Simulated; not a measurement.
# SrMgGa3: one candidate of a structure search

Where does this trial cell of SrMgGa3 go when cell and atoms are let free?

Computed with an electronic-structure code (DFT PBE, scalar-relativistic, plane waves, PAW, unless a step's input says otherwise).

2 further runs of the same task are left out: 1 that didn't finish, 1 set aside as unsound or not needed.

### Step 1. The system as given

Symmetry: P6/mmm, No. 191, hexagonal system. The conventional cell has a = 4.778 Å, b = 4.778 Å, c = 5.958 Å, α = 90.00°, β = 90.00°, γ = 120.00°. Sr (site symmetry 6/mmm) has 6 Ga at 2.39 Å as nearest neighbours. Around Mg (site symmetry 6/mmm) lie 2 Sr at 2.98 Å. Around Ga (site symmetry mmm) lie 2 Sr at 2.39 Å and 4 Ga at 2.39 Å.

Coordinates:

```
CELL_PARAMETERS angstrom
4.77839 0.00000 0.00000
-2.38919 4.13820 0.00000
0.00000 0.00000 5.95810
ATOMIC_POSITIONS crystal
Sr 0.00000 0.00000 0.50000
Mg 0.00000 0.00000 0.00000
Ga 0.50000 0.00000 0.50000
Ga 0.00000 0.50000 0.50000
Ga 0.50000 0.50000 0.50000
```

Recipe of the guess: random cell by space group and Wyckoff sites (P6/mmm, No. 191). Lengths come from tabulated atomic sizes and are only a guess.

### Step 2. Probe: one point on a coarse mesh

File input.yaml:

```yaml
crystal:
  lattice:
    - [4.77838599, 0.0, 0.0]
    - [-2.389193, 4.13820366, 0.0]
    - [0.0, 0.0, 5.9580968]
  atoms:
    - { symbol: Sr, position: [0.0, 0.0, 0.5] }
    - { symbol: Mg, position: [0.0, 0.0, 0.0] }
    - { symbol: Ga, position: [0.5, 0.0, 0.5] }
    - { symbol: Ga, position: [0.0, 0.5, 0.5] }
    - { symbol: Ga, position: [0.5, 0.5, 0.5] }
basis:
  ecutwfc: 420
kpoints:
  mp_grid: { grid: [6, 6, 4] }
hamiltonian:
  xc: pbe
scf:
  occupations: { method: gaussian, width: 0.1 }
  lower_state_search: "off"
output:
  forces: true
  stress: true
  eigenvalues: true
```

Started as:

```sh
dft run input.yaml --threads 1 --pin off --max-ram 2560MiB --backend cpu --events-out ev --progress --plain --runs-dir out
```

Standard output, shortened:

```text
[...]
SCF converged after 7 iterations
Free energy (F): -16806.371172 eV
[...]
E sigma→0 (E₀):  -16806.364890 eV
Entropy (-TS):   -0.012564 eV (-2.513 meV/atom)
Fermi energy:    7.840907 eV
[...]
--- Forces (eV/Å), atoms counted from 1 ---
  atom   1  Sr     0.00000000    -0.00000000     0.00000000
  atom   2  Mg     0.00000000    -0.00000000     0.00000000
  atom   3  Ga     0.00000000     0.00000000     0.00000000
  atom   4  Ga    -0.00000000    -0.00000000     0.00000000
  atom   5  Ga     0.00000000     0.00000000     0.00000000
[...]
--- Stress (GPa, compression-positive) ---
       54.130531      -0.000000       0.000000
        0.000000      54.130531      -0.000000
        0.000000      -0.000000       3.650224
  P = ⅓ Tr σ = 37.3038 GPa (373.038 kbar)
--- Band table (eV; the first three rows and the last of 21) ---
[...]
```

It took 5.6 s on 1 thread of Arm Neoverse V1, shared host; peak memory 0.38 GiB.

Read-out: pressure 37.3 GPa, largest force 0.00 eV/Å, gap on this mesh none (metal). A cheap, loose relaxation comes first.

### Step 3. Coarse relaxation

input.yaml: that of step 2 with these lines changed.

```diff
@@ -24 +24,6 @@
   eigenvalues: true
+relax:
+  adjacent_minimum: "off"
+  f_tol: 0.04
+  max_steps: 70
+  cell: { stress_tol: 0.4 }
```

Started as:

```sh
dft run input.yaml --threads 1 --pin off --max-ram 2560MiB --backend cpu --events-out ev --progress --plain --runs-dir out
```

Standard output:

```text
Warning: RAYON_NUM_THREADS=1 ignored (pool sized by the plan → 1); use --threads N
Engine: dft, aarch64-unknown-linux-gnu
Pseudopotentials: kind: paw
Pseudopotential: Sr, paw, valence charge 10, recommended cutoff 420 eV (normal), Sr.paw
Pseudopotential: Mg, paw, valence charge 10, recommended cutoff 420 eV (normal), Mg.paw
Pseudopotential: Ga, paw, valence charge 13, recommended cutoff 420 eV (normal), Ga.paw
Functional definition: PBE
  parameter kappa = 0.804
  parameter beta = 0.06672455060314922
  exchange = pbe_x(kappa = kappa, mu = beta*pi^2/3)
  correlation = pbe_c(beta = beta)
Crystal: 5 atoms, lattice volume = 117.815 Å³
Basis set: ecut = 420 eV, 2257 PW (Γ), exchange–correlation on 64×64×80 points (8 copies of the dense FFT grid, shifted against one another)
Bands: 36, of which v1, the nominal top of the filled ones, is band 30 counted from 1 (29 counted from 0)
Symmetry: 24 space group operations
Space group: P6/mmm (ITA 191), of the structure as read, at distance tolerance 4.9e-5 Å
k-points: 21 of 144
Non-local potential: Sr, projectors of the file, l = 0: 3, l = 1: 2, l = 2: 2
Non-local potential: Mg, projectors of the file, l = 0: 3, l = 1: 2, l = 2: 1
Non-local potential: Ga, projectors of the file, l = 0: 2, l = 1: 2, l = 2: 3, l = 3: 1
PAW form: soft (Blöchl's): semilocal exchange-correlation on the pseudo side does not see the compensation charge
PAW one-centre angular grid: Sr, 110 points (default); XC on 64 Gauss nodes
PAW one-centre angular grid: Mg, 110 points (default); XC on 64 Gauss nodes
PAW one-centre angular grid: Ga, 590 points (default); XC on 64 Gauss nodes
Initial density: superposition of atomic densities (neutral atoms: chi_scale 0, normalization atom), corrected by the library's trained network
Initial wavefunctions: pseudopotential atomic-orbital guess
Functional: x = pbe(κ = 0.804, μ = 0.2195149727645171), c = pbe(β = 0.06672455060314922)
SCF iter   1: F=—  HF=-16806.405743 eV  |F-HF|=—  |Δ(HF+E_count)|=         —  Δρ=6.99e-3  dr2=1.01e-1  ethr=1.77e-3  ⟨swp⟩=7.8  Hψ=3785  notcnv=0
preconditioner: auto → LDOS  [insulator: Δε(μ)=0.129 eV  Ē_g=14.986 eV  σ=0.100 eV  W_gap=0.57  n_scr=22 (ndim 8)  ℏωp=23.9 eV  f_vac=0.119  D(μ)=2.56/eV (n_scr^D=20)  ε∞_Penn≈3.6  β→1.0]
SCF iter   2: F=—  HF=-16806.371765 eV  |F-HF|=—  |Δ(HF+E_count)|=   3.40e-2  Δρ=2.56e-3  dr2=4.58e-3  ethr=1.71e-4  ⟨swp⟩=2.4  Hψ=1575  notcnv=0  defer=33
SCF iter   3: F=—  HF=-16806.371198 eV  |F-HF|=—  |Δ(HF+E_count)|=   5.67e-4  Δρ=4.94e-4  dr2=2.44e-4  ethr=7.76e-6  ⟨swp⟩=2.0  Hψ=1340  notcnv=0  defer=33
SCF iter   4: F=—  HF=-16806.371146 eV  |F-HF|=—  |Δ(HF+E_count)|=   5.20e-5  Δρ=1.67e-4  dr2=3.16e-5  ethr=4.14e-7  ⟨swp⟩=2.0  Hψ=1344  notcnv=0  defer=33
SCF iter   5: F=—  HF=-16806.371173 eV  |F-HF|=—  |Δ(HF+E_count)|=   2.68e-5  Δρ=5.82e-5  dr2=4.84e-6  ethr=5.36e-8  ⟨swp⟩=2.0  Hψ=1343  notcnv=0  defer=33
SCF iter   6: F=—  HF=-16806.371173 eV  |F-HF|=—  |Δ(HF+E_count)|=   5.21e-7  Δρ=3.09e-5  dr2=8.31e-7  ethr=8.20e-9  ⟨swp⟩=2.0  Hψ=1301  notcnv=0  defer=33
SCF iter   7: F=-16806.371172 eV  HF=-16806.371172 eV  |F-HF|=5.61e-8  |Δ(HF+E_count)|=   5.82e-7  Δρ=1.16e-5  dr2=8.75e-8  ethr=1.69e-10  ⟨swp⟩=10.1  Hψ=4437  notcnv=0
SCF 1 converged in 7 iterations: F = -16806.371172 eV  dr2 = 8.75e-8
relax step   1: F+E_penalty+E_count = -16806.37117193 eV  Δ(F+E_penalty+E_count) = +0.000e0 eV  max|allowed force component| = 1.094e-29 eV/Å  Δτ_max = 0.0000 Å  P = +37.304 GPa  Ω = 117.815 Å³  (7 SCF iters, dr2 threshold 1.00e-7 eV, accepted)
Crystal: 5 atoms, lattice volume = 130.144 Å³
Basis set: ecut = 420 eV, 2547 PW (Γ), exchange–correlation on 64×64×80 points (8 copies of the dense FFT grid, shifted against one another)
Initial density: handed on by an earlier stage of this run
Initial wavefunctions: those handed on with the density
iter 1 solved again at ethr=5.12e-4 eV; its pass at ethr=3.10e-3 eV (dr2=3.02e-1 eV) is discarded
SCF iter   1: F=—  HF=-16809.643765 eV  |F-HF|=—  |Δ(HF+E_count)|=         —  Δρ=9.85e-3  dr2=3.03e-1  ethr=5.12e-4  ⟨swp⟩=1.2  Hψ=4625  notcnv=0
preconditioner: auto → LDOS  [metal: Δε(μ)=0.075 eV  Ē_g=14.731 eV  σ=0.100 eV  W_gap=0.40  n_scr=22 (ndim 8)  ℏωp=22.8 eV  f_vac=0.147  D(μ)=4.25/eV (n_scr^D=22)  β→1.0]
SCF iter   2: F=—  HF=-16809.555671 eV  |F-HF|=—  |Δ(HF+E_count)|=   8.81e-2  Δρ=5.07e-3  dr2=3.04e-2  ethr=5.12e-4  ⟨swp⟩=3.3  Hψ=1403  notcnv=0  defer=1
SCF iter   3: F=—  HF=-16809.564716 eV  |F-HF|=—  |Δ(HF+E_count)|=   9.05e-3  Δρ=3.87e-3  dr2=1.49e-2  ethr=5.16e-5  ⟨swp⟩=2.1  Hψ=1486  notcnv=0  defer=9
SCF iter   4: F=—  HF=-16809.554468 eV  |F-HF|=—  |Δ(HF+E_count)|=   1.02e-2  Δρ=1.34e-3  dr2=2.31e-3  ethr=2.53e-5  ⟨swp⟩=2.1  Hψ=1331  notcnv=0  defer=10
SCF iter   5: F=—  HF=-16809.554201 eV  |F-HF|=—  |Δ(HF+E_count)|=   2.67e-4  Δρ=5.20e-4  dr2=4.83e-4  ethr=3.91e-6  ⟨swp⟩=2.0  Hψ=1183  notcnv=0  defer=10
SCF iter   6: F=—  HF=-16809.554177 eV  |F-HF|=—  |Δ(HF+E_count)|=   2.30e-5  Δρ=1.78e-4  dr2=6.17e-5  ethr=8.18e-7  ⟨swp⟩=2.0  Hψ=1268  notcnv=0  defer=10
SCF iter   7: F=—  HF=-16809.554167 eV  |F-HF|=—  |Δ(HF+E_count)|=   1.09e-5  Δρ=6.97e-5  dr2=6.88e-6  ethr=1.05e-7  ⟨swp⟩=2.0  Hψ=959  notcnv=0  defer=10
SCF iter   8: F=-16809.554166 eV  HF=-16809.554166 eV  |F-HF|=1.30e-7  |Δ(HF+E_count)|=   5.09e-7  Δρ=2.45e-5  dr2=4.21e-7  ethr=8.47e-10  ⟨swp⟩=9.2  Hψ=4643  notcnv=0
SCF 2 converged in 8 iterations: F = -16809.554166 eV  dr2 = 4.21e-7
relax step   2: F+E_penalty+E_count = -16809.55416623 eV  Δ(F+E_penalty+E_count) = -3.183e0 eV  max|allowed force component| = 1.215e-29 eV/Å  Δτ_max = 0.0000 Å  P = +23.914 GPa  Ω = 130.144 Å³  energy of the carried Pulay correction = -2.795e-3 eV  (8 SCF iters, dr2 threshold 5.00e-7 eV, accepted)
Crystal: 5 atoms, lattice volume = 144.065 Å³
Basis set: ecut = 420 eV, 2847 PW (Γ), exchange–correlation on 64×64×80 points (8 copies of the dense FFT grid, shifted against one another)
iter 1 solved again at ethr=3.15e-4 eV; its pass at ethr=3.10e-3 eV (dr2=1.86e-1 eV) is discarded
SCF iter   1: F=—  HF=-16811.780627 eV  |F-HF|=—  |Δ(HF+E_count)|=         —  Δρ=7.38e-3  dr2=1.85e-1  ethr=3.15e-4  ⟨swp⟩=1.1  Hψ=4596  notcnv=0
preconditioner: auto → LDOS  [metal: Δε(μ)=0.061 eV  Ē_g=14.469 eV  σ=0.100 eV  W_gap=0.34  n_scr=22 (ndim 8)  ℏωp=21.7 eV  f_vac=0.159  D(μ)=3.46/eV (n_scr^D=22)  β→1.0]
SCF iter   2: F=—  HF=-16811.718310 eV  |F-HF|=—  |Δ(HF+E_count)|=   6.23e-2  Δρ=4.00e-3  dr2=1.54e-2  ethr=3.14e-4  ⟨swp⟩=3.3  Hψ=1419  notcnv=0
SCF iter   3: F=—  HF=-16811.724112 eV  |F-HF|=—  |Δ(HF+E_count)|=   5.80e-3  Δρ=2.63e-3  dr2=9.19e-3  ethr=2.62e-5  ⟨swp⟩=3.4  Hψ=1769  notcnv=0
SCF iter   4: F=—  HF=-16811.718810 eV  |F-HF|=—  |Δ(HF+E_count)|=   5.30e-3  Δρ=1.12e-3  dr2=2.05e-3  ethr=1.56e-5  ⟨swp⟩=2.8  Hψ=1545  notcnv=0
SCF iter   5: F=—  HF=-16811.718597 eV  |F-HF|=—  |Δ(HF+E_count)|=   2.13e-4  Δρ=4.09e-4  dr2=4.69e-4  ethr=3.48e-6  ⟨swp⟩=2.0  Hψ=1255  notcnv=0
SCF iter   6: F=—  HF=-16811.718482 eV  |F-HF|=—  |Δ(HF+E_count)|=   1.15e-4  Δρ=1.08e-4  dr2=1.75e-5  ethr=7.95e-7  ⟨swp⟩=2.0  Hψ=1299  notcnv=0
SCF iter   7: F=—  HF=-16811.718480 eV  |F-HF|=—  |Δ(HF+E_count)|=   1.16e-6  Δρ=4.44e-5  dr2=2.25e-6  ethr=2.97e-8  ⟨swp⟩=2.0  Hψ=1377  notcnv=0
SCF iter   8: F=-16811.718481 eV  HF=-16811.718481 eV  |F-HF|=1.91e-8  |Δ(HF+E_count)|=   4.57e-7  Δρ=1.37e-5  dr2=1.57e-7  ethr=8.47e-10  ⟨swp⟩=9.0  Hψ=4148  notcnv=0
SCF 3 converged in 8 iterations: F = -16811.718481 eV  dr2 = 1.57e-7
relax step   3: F+E_penalty+E_count = -16811.71848093 eV  Δ(F+E_penalty+E_count) = -2.164e0 eV  max|allowed force component| = 1.237e-28 eV/Å  Δτ_max = 0.0000 Å  P = +15.289 GPa  Ω = 144.065 Å³  energy of the carried Pulay correction = -5.622e-3 eV  (8 SCF iters, dr2 threshold 5.00e-7 eV, accepted)
[... 13 lines left out ...]
relax step   4: F+E_penalty+E_count = -16813.07260729 eV  Δ(F+E_penalty+E_count) = -1.354e0 eV  max|allowed force component| = 5.877e-30 eV/Å  Δτ_max = 0.0000 Å  P = +8.415 GPa  Ω = 159.141 Å³  energy of the carried Pulay correction = -8.371e-3 eV  (8 SCF iters, dr2 threshold 5.00e-7 eV, accepted)
[... 13 lines left out ...]
relax step   5: F+E_penalty+E_count = -16813.75142833 eV  Δ(F+E_penalty+E_count) = -6.788e-1 eV  max|allowed force component| = 2.935e-29 eV/Å  Δτ_max = 0.0000 Å  P = +2.520 GPa  Ω = 178.553 Å³  energy of the carried Pulay correction = -1.143e-2 eV  (8 SCF iters, dr2 threshold 5.00e-7 eV, accepted)
[... 13 lines left out ...]
relax step   6: F+E_penalty+E_count = -16813.82788344 eV  Δ(F+E_penalty+E_count) = -7.646e-2 eV  max|allowed force component| = 2.430e-29 eV/Å  Δτ_max = 0.0000 Å  P = -0.166 GPa  Ω = 190.186 Å³  energy of the carried Pulay correction = -1.302e-2 eV  (8 SCF iters, dr2 threshold 5.00e-7 eV, accepted)
[... 14 lines left out ...]
relax step   7: F+E_penalty+E_count = -16814.19733957 eV  Δ(F+E_penalty+E_count) = -3.695e-1 eV  max|allowed force component| = 3.579e-29 eV/Å  Δτ_max = 0.0000 Å  P = +2.963 GPa  Ω = 190.186 Å³  stress off target by 3.79e0 GPa  SCF on the basis re-selected at this cell (its energy is not comparable with the rows above)  (9 SCF iters)
[... 13 lines left out ...]
relax step   8: F+E_penalty+E_count = -16814.37228636 eV  Δ(F+E_penalty+E_count) = -1.749e-1 eV  max|allowed force component| = 2.389e-29 eV/Å  Δτ_max = 0.0000 Å  P = +1.557 GPa  Ω = 203.213 Å³  energy of the carried Pulay correction = -1.376e-3 eV  (7 SCF iters, dr2 threshold 5.00e-7 eV, accepted)
[... 12 lines left out ...]
relax step   9: F+E_penalty+E_count = -16814.45642098 eV  Δ(F+E_penalty+E_count) = -8.413e-2 eV  max|allowed force component| = 4.044e-29 eV/Å  Δτ_max = 0.0000 Å  P = +0.213 GPa  Ω = 220.295 Å³  energy of the carried Pulay correction = -4.229e-3 eV  (7 SCF iters, dr2 threshold 5.00e-7 eV, accepted)
Basis set: ecut = 420 eV, 4265 PW (Γ), exchange–correlation on 90×90×96 points (8 copies of the dense FFT grid, shifted against one another)
iter 1 solved again at ethr=4.73e-7 eV; its pass at ethr=3.10e-3 eV (dr2=2.79e-4 eV) is discarded
SCF iter   1: F=—  HF=-16814.401903 eV  |F-HF|=—  |Δ(HF+E_count)|=         —  Δρ=8.67e-4  dr2=1.30e-4  ethr=4.73e-7  ⟨swp⟩=3.2  Hψ=5860  notcnv=0
preconditioner: auto → LDOS  [metal: Δε(μ)=0.030 eV  Ē_g=13.711 eV  σ=0.100 eV  W_gap=0.17  n_scr=40 (ndim 8)  ℏωp=17.5 eV  f_vac=0.221  D(μ)=4.11/eV (n_scr^D=22)  β→1.0]
SCF iter   2: F=—  HF=-16814.458526 eV  |F-HF|=—  |Δ(HF+E_count)|=   5.66e-2  Δρ=7.55e-5  dr2=5.71e-5  ethr=2.20e-7  ⟨swp⟩=3.0  Hψ=991  notcnv=0
SCF iter   3: F=—  HF=-16814.458270 eV  |F-HF|=—  |Δ(HF+E_count)|=   2.56e-4  Δρ=5.43e-5  dr2=1.22e-5  ethr=9.68e-8  ⟨swp⟩=2.0  Hψ=879  notcnv=0
SCF iter   4: F=—  HF=-16814.458524 eV  |F-HF|=—  |Δ(HF+E_count)|=   2.55e-4  Δρ=1.65e-5  dr2=3.26e-7  ethr=2.06e-8  ⟨swp⟩=3.0  Hψ=1467  notcnv=0
SCF iter   5: F=—  HF=-16814.458593 eV  |F-HF|=—  |Δ(HF+E_count)|=   6.89e-5  Δρ=7.95e-6  dr2=8.17e-8  ethr=5.52e-10  ⟨swp⟩=2.0  Hψ=1382  notcnv=0
SCF iter   6: F=—  HF=-16814.458595 eV  |F-HF|=—  |Δ(HF+E_count)|=   1.32e-6  Δρ=2.12e-6  dr2=1.07e-8  ethr=1.39e-10  ⟨swp⟩=2.0  Hψ=1360  notcnv=0
SCF iter   7: F=—  HF=-16814.458595 eV  |F-HF|=—  |Δ(HF+E_count)|=   1.35e-7  Δρ=7.96e-7  dr2=3.34e-9  ethr=5.42e-12  ⟨swp⟩=6.0  Hψ=3254  notcnv=0
SCF iter   8: F=-16814.458595 eV  HF=-16814.458595 eV  |F-HF|=7.28e-12  |Δ(HF+E_count)|=   1.54e-8  Δρ=1.50e-7  dr2=8.40e-11  ethr=5.42e-12  ⟨swp⟩=4.4  Hψ=2666  notcnv=0
SCF 10 converged in 8 iterations: F = -16814.458595 eV  dr2 = 8.40e-11
relax step  10: F+E_penalty+E_count = -16814.45859477 eV  Δ(F+E_penalty+E_count) = -2.174e-3 eV  max|allowed force component| = 4.223e-29 eV/Å  Δτ_max = 0.0000 Å  P = +0.203 GPa  Ω = 220.295 Å³  stress off target by 2.39e-1 GPa  SCF on the basis re-selected at this cell (its energy is not comparable with the rows above)  (8 SCF iters)
basis re-selected at this cell: Δ(F+E_penalty+E_count) = -2.174e-3 eV, ΔP = -0.009 GPa vs the last step (what re-selecting the basis moved, of the pressure what is left beyond the Pulay correction that the steps carried, after the strain that the cell walked since its last selection, with what the two solves' SCF thresholds leave and, on support functions, any second-order correction that the steps lacked; it is no measure of the basis error at this ecutwfc). The dense FFT grid was sized anew with the basis: this SCF ran on 45×45×48 points, the steps before it on 40×40×45, so part of this shift can come from that change (see relax.cell in the input reference). This SCF's stress stands 2.39e-1 GPa from its target on what of the cell is left free (relax.cell.stress_tol is 4.00e-1 GPa) and its largest allowed force component is 4.22e-29 eV/Å (relax.f_tol is 4.00e-2 eV/Å): within both
SCF converged after 8 iterations
Free energy (F): -16814.458595 eV
Harris-Foulkes:  -16814.458595 eV  (|F-HF|=7.28e-12)
Internal energy: -16814.438252 eV  (E = F + TS)
E sigma→0 (E₀):  -16814.448423 eV
Entropy (-TS):   -0.020343 eV (-4.069 meV/atom)
Fermi energy:    2.573577 eV
--- Per-component energies (eV) ---
  E_band       = -916.023265
  E_kinetic    = 659.561209
  E_local      = -11347.631615  (includes V_loc(G=0)·N_el)
  E_nonlocal   = 1562.778135
  E_hartree    = 4928.575721
  E_xc         = -405.009204
  E_vxc        = -366.172342  (∫ρ·V_xc dr)
  E_paw        = -8941.070589  (= ΣΔE_a)
  E_vpaw       = -1281.709770  (= ΣTr[D̂ρ^β])
  E_aug_tail   = -0.000315  (compensation charges beyond the density's cutoff)
  E_ewald      = -3271.641594
  E_smearing   = -0.020343  (= −TS)
  E_closure    = 0.000000  (closes the sum)
  Σ components = -16814.458595   (vs F -16814.458595, Δ=0.00e0)
--- Forces (eV/Å), atoms counted from 1 ---
  atom   1  Sr    -0.00000000     0.00000000     0.00000000
  atom   2  Mg    -0.00000000     0.00000000     0.00000000
  atom   3  Ga    -0.00000000     0.00000000     0.00000000
  atom   4  Ga     0.00000000     0.00000000     0.00000000
  atom   5  Ga     0.00000000     0.00000000     0.00000000
  max |Σ_I F_I| component: 4.13e-29 eV/Å
--- Stress (GPa, compression-positive) ---
        0.239397      -0.000000       0.000000
       -0.000000       0.239397      -0.000000
        0.000000      -0.000000       0.131196
  P = ⅓ Tr σ = 0.2033 GPa (2.033 kbar)
--- Band table (eV; the first three rows and the last of 21) ---
  k-point 0: bands = ["-73.9295", "-40.6941", "-40.6941", "-40.6930", "-32.6735", "-14.8211", "-14.8211", "-14.8061", "-12.2501", "-12.2314", "-12.2314", "-12.2012", "-12.1880", "-12.1755", "-12.1755", "-12.1339", "-12.1339", "-12.1266", "-12.0947", "-12.0947", "-12.0570", "-12.0570", "-11.9957", "-5.0026", "-1.2079", "-1.2079", "0.6897", "0.7591", "1.6677", "2.3483", "2.3483", "5.2393", "5.2393", "5.5768", "5.5768", "6.0178"]
  k-point 1: bands = ["-73.9295", "-40.6941", "-40.6941", "-40.6930", "-32.6735", "-14.8211", "-14.8211", "-14.8068", "-12.2500", "-12.2314", "-12.2314", "-12.2011", "-12.1881", "-12.1755", "-12.1755", "-12.1339", "-12.1339", "-12.1266", "-12.0947", "-12.0947", "-12.0570", "-12.0570", "-11.9957", "-4.9935", "-1.2038", "-1.2038", "0.5005", "0.6943", "2.2114", "2.3825", "2.3825", "4.7430", "4.7430", "4.7691", "5.4147", "5.4147"]
  k-point 2: bands = ["-73.9295", "-40.6941", "-40.6941", "-40.6930", "-32.6735", "-14.8211", "-14.8211", "-14.8074", "-12.2500", "-12.2314", "-12.2314", "-12.2011", "-12.1881", "-12.1755", "-12.1755", "-12.1339", "-12.1339", "-12.1266", "-12.0947", "-12.0947", "-12.0570", "-12.0570", "-11.9957", "-4.9842", "-1.1996", "-1.1996", "0.3304", "0.6989", "2.4202", "2.4202", "3.2754", "3.3641", "4.4591", "4.4591", "5.2774", "5.2774"]
  k-point 20: bands = ["-73.9295", "-40.6941", "-40.6941", "-40.6930", "-32.6731", "-14.8623", "-14.8623", "-14.8097", "-12.1914", "-12.1783", "-12.1783", "-12.1618", "-12.1583", "-12.1583", "-12.1508", "-12.1345", "-12.1345", "-12.1289", "-12.1289", "-12.1030", "-12.0814", "-12.0814", "-12.0728", "-3.4956", "-3.4956", "-1.9012", "1.1820", "2.2031", "2.2031", "2.5890", "2.5890", "2.8349", "4.0390", "5.6189", "6.1682", "6.1682"]
--- Relaxed structure (8 steps of the walk, 8 accepted, 2 SCFs on fresh bases) ---
  F+E_penalty+E_count = -16814.45859477 eV   max|allowed force component| = 4.223e-29 eV/Å   (the final SCF, on the basis selected at the relaxed cell)
  cell:  # Å, volume = 220.2950 Å³
    - [6.086716357779016, 3.6771489121866616e-9, 0.0]
    - [-3.0433581820740128, 5.271250989628347, 0.0]
    - [0.0, 0.0, 6.866063323211551]
  atoms:
    - { symbol: Sr, position: [-7.372450757181699e-35, 1.304247827907987e-34, 0.5000000000000001] }
    - { symbol: Mg, position: [-7.418904549587772e-35, -2.448210575691459e-35, 0.0] }
    - { symbol: Ga, position: [0.5, 0.0, 0.5000000000000001] }
    - { symbol: Ga, position: [0.0, 0.5000000000000001, 0.5000000000000001] }
    - { symbol: Ga, position: [0.5000000000000001, 0.5000000000000002, 0.5000000000000001] }
```

It took 76 s on 1 thread of Arm Neoverse V1, shared host; peak memory 0.52 GiB.

The steps of the relaxation:

| step | energy from step 1 (eV/cell) | largest force component (eV/Å) | pressure (GPa) | volume (Å³) |
| --- | --- | --- | --- | --- |
| 1 | 0.0000 | 0.0000 | 37.30 | 117.82 |
| 2 | -3.1830 | 0.0000 | 23.91 | 130.14 |
| 3 | -5.3473 | 0.0000 | 15.29 | 144.06 |
| 4 | -6.7014 | 0.0000 | 8.42 | 159.14 |
| 5 | -7.3803 | 0.0000 | 2.52 | 178.55 |
| 6 | -7.4567 | 0.0000 | -0.17 | 190.19 |
| 7 | -7.8262 | 0.0000 | 2.96 | 190.19 |
| 8 | -8.0011 | 0.0000 | 1.56 | 203.21 |
| 9 | -8.0852 | 0.0000 | 0.21 | 220.29 |
| 10 | -8.0874 | 0.0000 | 0.20 | 220.29 |

Step 1 is the start. Steps 7, 10 each repeat the geometry before them on a plane-wave basis chosen anew, so the energy can jump there without any move.

|  | before | after | change |
| --- | --- | --- | --- |
| a (Å) | 4.778 | 6.087 | +27.4 % |
| b (Å) | 4.778 | 6.087 | +27.4 % |
| c (Å) | 5.958 | 6.866 | +15.2 % |
| volume (Å³/atom) | 23.56 | 44.06 | +87.0 % |
| shortest distance (Å) | 2.389 | 3.043 | +27.4 % |
| space group (0.01 Å) | P6/mmm | P6/mmm | same |

Forces and stress were held to the start's 24 operations: a distortion of lower symmetry was not tested.

(Part 1 of 2 ends here.)
